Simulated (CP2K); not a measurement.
# CH4MoO4 (SMILES C[O][Mo](=[O])(=[O])[OH]) at GFN2-xTB

Aim: the energy difference between two shapes of CH4MoO4 at GFN2-xTB, from 2 runs. 

The calculation is run with CP2K 2026.2.

3 further runs of the same task are left out: 1 that didn't finish, 2 set aside as unsound or not needed.

**1. The molecule**

The species is CH4MoO4 (10 atoms), meant as a singlet with charge 0. As SMILES, `C[O][Mo](=[O])(=[O])[OH]`. Geometry: a rough force-field guess. This is one conformer, not always the lowest.

Bond lengths: C1–O2 1.383 Å, O2–Mo3 2.059 Å, Mo3–O4 1.757 Å, Mo3–O5 1.788 Å, Mo3–O6 2.062 Å, C1–H7 1.063 Å, C1–H8 1.106 Å, C1–H9 1.189 Å, O6–H10 1.009 Å. Some angles: C1–O2–Mo3 106.9°, O2–Mo3–O4 109.3°, O2–Mo3–O5 109.7°, O2–Mo3–O6 108.0°, O4–Mo3–O5 112.9°, O4–Mo3–O6 107.9°, O5–Mo3–O6 108.8°, O2–C1–H7 112.3°, O2–C1–H8 107.1°, O2–C1–H9 106.8°.

**2. Energy and gradient at GFN2-xTB**

run.inp reads:

```
&global
   project_name run
   run_type ENERGY_FORCE
   print_level MEDIUM
&end
&force_eval
   method Quickstep
   &dft
      &qs
         method XTB
         eps_default 1.0E-10
         &xtb
            gfn_type TBLITE
            &tblite
               method GFN2
            &end
            check_atomic_charges F
         &end
      &end
      &poisson
         periodic NONE
         poisson_solver ANALYTIC
      &end
      ! SCF settings
      &scf
         scf_guess ATOMIC
         eps_scf 1.0E-07
         max_scf 150
         added_mos 4
         &diagonalization
            algorithm STANDARD
         &end
         &mixing
            method DIRECT_P_MIXING
            alpha 0.4
         &end
         &smear ON
            method FERMI_DIRAC
            electronic_temperature [K] 300
         &end
      &end
      &print
         &moments
            periodic F
            reference COM
            max_moment 1
         &end
         &mo ON
            energies T
            occupation_numbers T
            ndigits 6
            &each
               qs_scf 0
            &end
            add_last NUMERIC
         &end
         &hirshfeld OFF
         &end
      &end
   &end
   ! structure
   &subsys
      &cell
         abc 11.3 12.3 11.7
         periodic NONE
      &end
      &coord
         C     -0.248600    -1.418000     0.975000
         O      0.774300    -0.629700     0.480900
         Mo    -0.093900     0.783500    -0.739600
         O     -0.840900    -0.016300    -2.114300
         O     -1.248600     1.768200     0.205300
         O      1.399400     2.012300    -1.454700
         H      0.109000    -2.189300     1.612800
         H     -0.820700    -1.790500     0.104800
         H     -0.964100    -0.701400     1.598200
         H      2.017200     2.130000    -0.665400
      &end
      &topology
         &center_coordinates
         &end
      &end
   &end
   ! extra output
   &print
      &forces ON
      &end
   &end
&end
```

Launch:

```console
$ OMP_NUM_THREADS=1 cp2k.psmp -i run.inp > run.out 2>&1
```

Output:

```text
CP2K| version string:                                       CP2K version 2026.2
[...]
 GLOBAL| Method name                                                        CP2K
[...]
 GLOBAL| Run type                                                   ENERGY_FORCE
[...]
                             - Atoms:                                         10
[...]
                             - Spherical basis functions:                     33
[...]
 Number of electrons:                                                         38
[...]
  *** SCF run converged in    31 steps ***
[...]
  Fermi energy:                                                -0.33372116886623
[...]
 TB_DIPOLE| Moment [Debye]          2.21687377      -2.42825102       3.30273520
 TB_DIPOLE| Derivative [a.u.]       0.00000000       0.00000000       0.00000000
[...]
 ENERGY| Total FORCE_EVAL ( QS ) energy [hartree]            -22.350490132387705
 FORCES| Atomic forces [hartree/bohr]
 FORCES|   Atom     x               y               z               |f|
 FORCES|      1 -3.93152634E-02  3.35723106E-02  5.63871270E-03   5.20056253E-02
 FORCES|      2  5.94415174E-03  3.18156466E-02 -2.26905528E-02   3.95275790E-02
 FORCES|      3 -3.43713320E-02  1.81969017E-02 -1.79440022E-02   4.28310975E-02
 FORCES|      4  2.23515897E-02  2.12200249E-02  4.64593925E-02   5.57526517E-02
 FORCES|      5  4.36968285E-02 -3.92315749E-02 -2.97950534E-02   6.58503948E-02
 FORCES|      6 -5.46609832E-03 -2.12675274E-02  3.44651572E-02   4.08660374E-02
 FORCES|      7  9.66162014E-03 -1.59019355E-02  1.04838486E-02   2.13571894E-02
 FORCES|      8 -5.71388894E-03 -1.20679986E-02  6.19458818E-04   1.33667067E-02
 FORCES|      9  1.21638433E-02 -2.05548271E-02 -8.45972027E-03   2.53382491E-02
 FORCES|     10 -8.95145066E-03  4.21897955E-03 -1.87772411E-02   2.12252925E-02
 FORCES| Sum     7.11236625E-17 -1.22298005E-16 -1.80411242E-16
 FORCES| Total atomic force                                       2.29267515E-16
[...]
```

Wall time 1 s (1 thread of Intel Xeon 6975P-C (Granite Rapids), shared host); peak memory 0.19 GiB.

**3. The distorted shape at the same level**

job.inp reads:

```
&global
  project_name job
  run_type ENERGY_FORCE
  print_level MEDIUM
&end global

&force_eval
  method QS
  &dft
    charge 0
    multiplicity 1
    &qs
      method XTB
      eps_default 1.0E-10
      &xtb
        gfn_type TBLITE
        &tblite
          method GFN2
        &end tblite
        check_atomic_charges F
      &end xtb
    &end qs
    &poisson
      periodic NONE
      poisson_solver ANALYTIC
    &end poisson
    &scf
      scf_guess ATOMIC
      eps_scf 1.0E-07
      max_scf 150
      added_mos 4
      &diagonalization
        algorithm STANDARD
      &end diagonalization
      &mixing
        method DIRECT_P_MIXING
        alpha 0.4
      &end mixing
      &smear ON
        method FERMI_DIRAC
        electronic_temperature [K] 300
      &end smear
    &end scf
    &print
      &moments
        periodic F
        reference COM
        max_moment 1
      &end moments
      &mo ON
        energies T
        occupation_numbers T
        ndigits 6
        &each
          qs_scf 0
        &end each
        add_last NUMERIC
      &end mo
      &hirshfeld OFF
      &end hirshfeld
    &end print
  &end dft
  &subsys
    &cell
      abc [angstrom] 11.3 12.3 11.7
      periodic NONE
    &end cell
    &coord
      C     -0.261399    -1.425741     0.980733
      O      0.747943    -0.620590     0.478939
      Mo    -0.133906     0.790740    -0.739158
      O     -0.828403    -0.055342    -2.109436
      O     -1.261038     1.770973     0.189869
      O      1.409642     1.999758    -1.430315
      H      0.137979    -2.179020     1.639464
      H     -0.827833    -1.779358     0.148862
      H     -0.944414    -0.716166     1.600143
      H      2.018600     2.117761    -0.686858
    &end coord
    &topology
      &center_coordinates
      &end center_coordinates
    &end topology
  &end subsys
  &print
    &forces ON
    &end forces
  &end print
&end force_eval
```

Launch:

```console
$ OMP_NUM_THREADS=1 cp2k.psmp -i job.inp > job.out 2>&1
```

Output:

```text
CP2K| version string:                                       CP2K version 2026.2
[...]
 GLOBAL| Method name                                                        CP2K
[...]
 GLOBAL| Run type                                                   ENERGY_FORCE
[...]
                             - Atoms:                                         10
[...]
                             - Spherical basis functions:                     33
[...]
 Number of electrons:                                                         38
[...]
  *** SCF run converged in    29 steps ***
[...]
  Fermi energy:                                                -0.33657564344068
[...]
 TB_DIPOLE| Moment [Debye]          2.01228538      -2.31735876       3.30560439
 TB_DIPOLE| Derivative [a.u.]       0.00000000       0.00000000       0.00000000
[...]
 ENERGY| Total FORCE_EVAL ( QS ) energy [hartree]            -22.351538168956949
 FORCES| Atomic forces [hartree/bohr]
 FORCES|   Atom     x               y               z               |f|
 FORCES|      1 -2.00664937E-02  3.33207126E-02  2.73300590E-02   4.75380498E-02
 FORCES|      2  7.11506929E-03  3.36599352E-02 -2.54773483E-02   4.28101708E-02
 FORCES|      3 -2.22860211E-02  1.22968770E-02 -2.13796121E-02   3.32410550E-02
 FORCES|      4  1.88544677E-02  2.32493479E-02  4.57699436E-02   5.46892208E-02
 FORCES|      5  3.73186394E-02 -3.59555535E-02 -2.57842890E-02   5.78818818E-02
 FORCES|      6 -2.30756750E-02 -2.40627602E-02  1.30465099E-02   3.58010422E-02
 FORCES|      7  5.13987434E-03 -1.09526213E-02  3.45295614E-03   1.25817776E-02
 FORCES|      8 -1.58965899E-02 -2.23144203E-02 -1.62433653E-02   3.18509316E-02
 FORCES|      9  5.39984913E-03 -1.66319906E-02 -2.67892039E-03   1.76906217E-02
 FORCES|     10  7.49687994E-03  7.39047322E-03  1.96406643E-03   1.07088683E-02
 FORCES| Sum     2.16840434E-17  3.46944695E-17  1.38777878E-17
 FORCES| Total atomic force                                       4.32029739E-17
[...]
```

Run time: 1.1 s. Hardware: 1 thread of Intel Xeon 6975P-C (Granite Rapids), shared host; peak memory 0.19 GiB.

**4. Outcome**

Level: GFN2-xTB.

| quantity | value |
| --- | --- |
| first shape: total energy | -22.35049 Eh |
| first shape: dipole moment (from atomic charges alone) | 4.66 D |
| first shape: HOMO energy | -11.66 eV |
| first shape: LUMO energy | -8.20 eV |
| first shape: HOMO–LUMO gap | 3.46 eV |
| first shape: largest force on an atom | 3.386 eV/Å |
| distorted shape: total energy | -22.35154 Eh |
| distorted shape: dipole moment (from atomic charges alone) | 4.51 D |
| distorted shape: HOMO energy | -11.68 eV |
| distorted shape: LUMO energy | -8.28 eV |
| distorted shape: HOMO–LUMO gap | 3.40 eV |
| distorted shape: largest force on an atom | 2.976 eV/Å |
| energy change with the atoms displaced | -0.029 eV |

With the atoms displaced the energy falls by 0.03 eV (2.8 kJ/mol). The first shape isn't relaxed at this level, so the change isn't measured from a minimum. The largest force (first shape) is 3.39 eV/Å: the shape isn't a stationary point for this species at this level. The dipole (first shape) comes from point charges on the atoms alone, without atomic dipoles, so it is partial. The dipole (distorted shape) comes from point charges on the atoms alone, without atomic dipoles, so it is partial.
